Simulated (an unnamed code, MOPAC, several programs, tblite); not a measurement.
**LaScN2 (ordering on wurtzite) from semi-empirical methods to plane-wave DFT**

An ordered 4-atom cell of LaScN2 on the wurtzite lattice (P3m1), relaxed with r2SCAN in the unnamed code, was computed with several methods. It is trigonal, P3m1 (No. 156); a = 3.820 Å, c = 5.720 Å in the conventional setting, 18.07 Å³ an atom. Sc has 4 N at 2.04–2.24 Å; La has 4 N at 2.32–2.57 Å; N has 1 Sc at 2.04 Å and 3 La at 2.32 Å; N has 3 Sc at 2.24 Å and 1 La at 2.57 Å. These are computed values for a spin-unpolarised cell that may be hypothetical; none is a measurement.

```xyz
4
Lattice="3.8199 0.0000 0.0000 -1.9099 3.3081 0.0000 0.0000 0.0000 5.7196" Properties=species:S:1:pos:R:3 pbc="T T T"
Sc    0.0000    2.2054   -0.0223
La    1.9099    1.1027    2.7253
N     0.0000    2.2054    2.0148
N     1.9099    1.1027    5.2913
```

Gaps and times are for a single point on this cell; volume and bulk modulus come from each method's own relaxation or energy curve at fixed shape, which is too stiff where a cell has free coordinates or axes. Times are rough, from shared hosts (Arm Neoverse V1), and each method has its own mesh and cell size. A dagger marks a closed or tiny gap in a crystal that DFT finds insulating: a failure of the method or a wrong SCF state. A double dagger marks a value from a curve with shape and coordinates held. PM7 (MOPAC) and PM6 (MOPAC): levels, charges or heat of formation failed a check of plausibility, so no values are given. PM6 (MOPAC), PM7 (MOPAC), GFN1-xTB (tblite) treat a cluster of cells at its zone centre, which samples few k points: where these miss a band edge, the gap comes out too large for that reason alone. Gaps from k meshes are read at a limited set of points (mesh, symmetry points, PBE's band edges), so each method's own least gap may be somewhat smaller. xTB and the PM methods were fitted mostly to molecules, and can miss a solid's gap by electronvolts. d marks a direct gap, i an indirect one (no mark: not told apart), a dash a value that wasn't computed or didn't pass its checks.

```tsv
method	kind	gap (eV)	own volume (Å³/atom)	bulk modulus (GPa)	atoms computed	processor time
light PBE (260 eV and a coarse mesh)	light plane-wave	1.98 i	–	–	4	2.4 s
GFN1-xTB (tblite)	tight binding	0.00†	–	–	72	–
PBE	semilocal	1.99 i	18.20	110‡	4	15 s
PM7 (MOPAC)	semi-empirical	–	–	–	72	–
PM6 (MOPAC)	semi-empirical	–	–	–	72	–
r2SCAN	semilocal	2.35 i	18.07	117‡	4	37 s
```

Against r2SCAN (2.35 eV) and with closed or daggered gaps left aside, the nearest gap at the points sampled is that of PBE (-0.36 eV) and the farthest that of light PBE (260 eV and a coarse mesh) (-0.37 eV). r2SCAN is only a yardstick of convenience: semilocal gaps usually lie below measured ones, which GLLB-SC and hybrids aim to mend.

Runs without a result: GFN2-xTB (tblite) (single point), GLLB-SC (GPAW) (single point), PBE/single zeta (GPAW) (single point).

Spin-orbit coupling is left out.
